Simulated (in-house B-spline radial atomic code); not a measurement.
# Cn¹²⁺: ionisation energy by several methods

Wanted: one ionisation energy, Cn¹²⁺ to configuration [Rn] 5f13, up the ladder of functionals.

The numbers are computed with in-house B-spline radial atomic code version 1 (non-relativistic, several functionals, spin-polarised, exact exchange averaged over the configuration; spherical all-electron atom at the radial basis limit), except any that are marked as measured or tabulated.

### 1 The system

| Quantity | Value |
| --- | --- |
| element | copernicium (Z = 112) |
| charge | +12 |
| electrons | 100 |
| configuration | [Rn] 5f14 |
| nucleus | point |

Outer shells as boxes (Hund's rule):

[Rn] 5f14
```
[Rn] core
5f [↑↓][↑↓][↑↓][↑↓][↑↓][↑↓][↑↓]
```

Where spins are not typed, each open shell is filled with up spins first.

The configuration is taken from the isoelectronic series, and need not be the lowest at this charge.

### 2 r2SCAN0, a global hybrid

Settings, as recorded:

```ini
Z = 112
electrons = 100.0
configuration = [Rn] 5f14
hamiltonian = nr
method = r2scan0
spin_polarised = True
exact_exchange = averaged over the configuration
```

On the command line:

```bash
$ python run_scf.py task.json out
```

The settings of every run stand in task.json; they run in order.

Results of the run (chosen fields of its result record, rounded):

```text
{
  "status": "converged",
  "scf [iteration, energy, orbital gradient]": [
    [1, -40906.6109088, 0.258],
    [2, -40906.6308375, 0.00396],
    [3, -40906.63087, 0.00174],
    [4, -40906.6308719, 0.000848],
    [5, -40906.6308725, 2.25e-05],
    [6, -40906.6308725, 9.14e-06],
    [7, -40906.6308725, 1.04e-06]
  ],
  "energy [hartree]": {"total": -40906.6308725, "kinetic": 40900.3918117, "nuclear": -96245.9077548, "coulomb": 15033.0198488, "exact_exchange": -147.103347145, "xc": -447.031431094},
  "orbitals [hartree, bohr; up spins, the down spins are equal]": [
    ["name", "occ", "eps", "<r>", "<r^2>", "<1/r>", "r_max", "density_at_nucleus", "spin_orbit_zeta"],
    ["1s up", 1.0, -5572.5088, 0.013485, 0.00024284, 111.43, 0.0089599, 442660.0, "-"],
    ["2s up", 1.0, -1015.0451, 0.056026, 0.0036745, 26.656, 0.048203, 50630.0, "-"],
    ["2p up", 3.0, -988.12473, 0.047155, 0.0026858, 26.695, 0.037237, "-", 151.89],
    ["3s up", 1.0, -279.85154, 0.13739, 0.021485, 10.69, 0.12867, 12175.0, "-"],
    ["3p up", 3.0, -266.13776, 0.12973, 0.019431, 10.657, 0.12013, "-", 35.806],
    ["3d up", 5.0, -240.59662, 0.11161, 0.014457, 10.623, 0.09297, "-", 6.1764],
    ["4s up", 1.0, -84.580714, 0.28294, 0.089948, 5.0453, 0.27345, 3565.9, "-"],
    ["4p up", 3.0, -77.78605, 0.27991, 0.088638, 4.9752, 0.26894, "-", 10.196],
    ["4d up", 5.0, -65.047844, 0.2711, 0.084153, 4.8466, 0.25497, "-", 1.6466],
    ["5s up", 1.0, -26.231707, 0.55304, 0.34084, 2.4833, 0.53489, 1036.6, "-"],
    ["5p up", 3.0, -23.219054, 0.56576, 0.35808, 2.4019, 0.54294, "-", 2.8402],
    ["4f up", 7.0, -47.14519, 0.24958, 0.071514, 4.6664, 0.20908, "-", 0.3923],
    ["5d up", 5.0, -17.73642, 0.59573, 0.4005, 2.2306, 0.55968, "-", 0.41162],
    ["6s up", 1.0, -9.6549755, 1.0974, 1.33, 1.1928, 1.0539, 260.43, "-"],
    ["6p up", 3.0, -8.5137012, 1.1556, 1.4769, 1.1262, 1.1042, "-", 0.67564],
    ["5f up", 7.0, -10.677458, 0.66816, 0.51311, 1.9202, 0.5926, "-", 0.07511]
  ],
  "sum_r [bohr^k]": {"-1": 859.3385, "1": 39.98218, "2": 28.42272},
  "density_at_nucleus [bohr^-3]": 1020650.0,
  "spin_density_at_nucleus [bohr^-3]": 0.0,
  "mass_velocity [hartree]": -13755.81,
  "darwin [hartree]": 9561.931,
  "radius_at_0.001 [bohr]": 2.391,
  "radius_enclosing_fraction [bohr]": {"0.5": 0.2806, "0.9": 0.8903, "0.99": 1.548},
  "slater [hartree]": {
    "F0(6s up,6s up)": 0.81766,
    "F0(6s up,6s down)": 0.81766,
    "F0(6s up,6p up)": 0.79599,
    "G1(6s up,6p up)": 0.56064,
    "F0(6s up,6p down)": 0.79599,
    "F0(6s down,6s down)": 0.81766,
    "F0(6s down,6p up)": 0.79599,
    "F0(6s down,6p down)": 0.79599,
    "G1(6s down,6p down)": 0.56064,
    "F0(6p up,6p up)": 0.77654,
    "F2(6p up,6p up)": 0.43247,
    "F0(6p up,6p down)": 0.77654,
    "F2(6p up,6p down)": 0.43247,
    "F0(6p down,6p down)": 0.77654,
    "F2(6p down,6p down)": 0.43247
  },
  "ionisation_energy [hartree]": 11.0413249
}
```

Run time: 1 s. Hardware: 1 thread, shared host.

The run also solves the next ion with the same method; the record keeps the difference, ionisation_energy. radius_at_0.001 is where the density falls to 0.001 electrons per bohr³. Meta-GGA runs start from a PBE run whose iterations are not counted.

Radial density 4πr²n(r) and radial functions P(r) = rR(r):

| r (bohr) | 4πr²n | 6s down | 6p down |
| --- | --- | --- | --- |
| 0.00122 | 14.53 | 0.0607 | 0.0026 |
| 0.00187 | 29.51 | 0.0862 | 0.0058 |
| 0.00286 | 55.34 | 0.1168 | 0.0129 |
| 0.00438 | 92.63 | 0.1471 | 0.0277 |
| 0.00671 | 130.7 | 0.1618 | 0.0569 |
| 0.0103 | 146.8 | 0.1328 | 0.1083 |
| 0.0158 | 138.3 | 0.0272 | 0.1814 |
| 0.0242 | 158.9 | -0.1463 | 0.2421 |
| 0.0370 | 212.1 | -0.2589 | 0.1961 |
| 0.0567 | 197.6 | -0.0837 | -0.0526 |
| 0.0869 | 210.4 | 0.3034 | -0.3275 |
| 0.133 | 191.2 | 0.1828 | -0.0987 |
| 0.204 | 171.6 | -0.4521 | 0.4435 |
| 0.313 | 110.6 | -0.0029 | -0.0071 |
| 0.479 | 75.82 | 0.6820 | -0.6578 |
| 0.734 | 47.38 | -0.4847 | 0.3576 |
| 1.12 | 16.18 | -1.1805 | 1.1590 |
| 1.72 | 2.167 | -0.4405 | 0.5274 |
| 2.64 | 0.01715 | -0.0314 | 0.0500 |
| 4.04 | 2.324e-06 | -0.0003 | 0.0006 |

On the record's full grid the radial density has clear maxima near r = 0.010, 0.046, 0.11, 0.20, 0.48 bohr.

### 3 BHandHLYP, a global hybrid

Changes to the settings of step 2:

```diff
@@ -4,3 +4,3 @@
 hamiltonian = nr
-method = r2scan0
+method = bhandhlyp
 spin_polarised = True
```

Results of the run:

```text
{
  "status": "converged",
  "iterations": 10,
  "energy [hartree]": {"total": -40906.751174, "kinetic": 40901.5415912, "nuclear": -96247.7405703, "coulomb": 15033.6971486, "exact_exchange": -294.205485661, "xc": -300.043857842},
  "orbitals [hartree, bohr; up spins, the down spins are equal]": [
    ["name", "occ", "eps", "<r>"],
    ["1s up", 1.0, -5577.0305, 0.013483],
    ["2s up", 1.0, -1016.7723, 0.056022],
    ["2p up", 3.0, -989.82172, 0.047152],
    ["3s up", 1.0, -280.7623, 0.13738],
    ["3p up", 3.0, -267.01231, 0.12973],
    ["3d up", 5.0, -241.45661, 0.1116],
    ["4s up", 1.0, -85.082307, 0.28305],
    ["4p up", 3.0, -78.265944, 0.27998],
    ["4d up", 5.0, -65.494997, 0.27106],
    ["5s up", 1.0, -26.484105, 0.55273],
    ["5p up", 3.0, -23.456146, 0.56549],
    ["4f up", 7.0, -47.514334, 0.24943],
    ["5d up", 5.0, -17.938458, 0.59568],
    ["6s up", 1.0, -9.7529084, 1.0984],
    ["6p up", 3.0, -8.5763623, 1.1584],
    ["5f up", 7.0, -10.802847, 0.6678]
  ],
  "sum_r [bohr^k]": {"-1": 859.3548, "1": 39.991, "2": 28.4581},
  "ionisation_energy [hartree]": 11.0061867
}
```

It took 0.8 s on 1 thread, shared host.

### 4 ωB97X, a range-separated hybrid

Changes to the settings of step 3:

```diff
@@ -4,3 +4,3 @@
 hamiltonian = nr
-method = bhandhlyp
+method = wb97x
 spin_polarised = True
```

Results of the run:

```text
{
  "status": "converged",
  "iterations": 10,
  "energy [hartree]": {"total": -40907.4447745, "kinetic": 40901.2949899, "nuclear": -96249.0259838, "coulomb": 15035.2316499, "exact_exchange": -106.950307859, "xc": -487.995122587},
  "orbitals [hartree, bohr; up spins, the down spins are equal]": [
    ["name", "occ", "eps", "<r>"],
    ["1s up", 1.0, -5566.5008, 0.013483],
    ["2s up", 1.0, -1012.249, 0.056027],
    ["2p up", 3.0, -985.68812, 0.047146],
    ["3s up", 1.0, -278.47874, 0.13742],
    ["3p up", 3.0, -264.92361, 0.12973],
    ["3d up", 5.0, -239.65598, 0.11156],
    ["4s up", 1.0, -83.897513, 0.28338],
    ["4p up", 3.0, -77.203589, 0.28024],
    ["4d up", 5.0, -64.638611, 0.27124],
    ["5s up", 1.0, -25.941028, 0.55302],
    ["5p up", 3.0, -22.99227, 0.56562],
    ["4f up", 7.0, -46.927509, 0.24959],
    ["5d up", 5.0, -17.625062, 0.59537],
    ["6s up", 1.0, -9.6821382, 1.0959],
    ["6p up", 3.0, -8.5680335, 1.154],
    ["5f up", 7.0, -10.704603, 0.66805]
  ],
  "sum_r [bohr^k]": {"-1": 859.3663, "1": 39.9673, "2": 28.38853},
  "ionisation_energy [hartree]": 10.9932118
}
```

Run time: 3.2 s. Hardware: 1 thread, shared host.

### 5 Results

| method | rung | total energy (hartree) | ΔSCF (eV) | −ε highest (eV) |
| --- | --- | --- | --- | --- |
| r2SCAN0 | global hybrid | -40906.6309 | 300.45 | 231.67 (6p up) |
| BHandHLYP | global hybrid | -40906.7512 | 299.49 | 233.37 (6p up) |
| ωB97X | range-separated hybrid | -40907.4448 | 299.14 | 233.15 (6p up) |

What this shows: For the ionisation energy the methods span 1.31 eV, from ωB97X (299.14 eV) to r2SCAN0 (300.45 eV), which is 0.44 % of the mean. No tabulated value is at hand. Relativistic terms that a run leaves out are large in so heavy an atom. ΔSCF removes a 5f electron, which is never the highest level here, so the two columns refer to different electrons.

What each method cost (CPU seconds, one thread, shared host; runs marked * also made radial tables):

| method | CPU time |
| --- | --- |
| BHandHLYP* | 0.79 s |
| r2SCAN0* | 1 s |
| ωB97X* | 3.2 s |
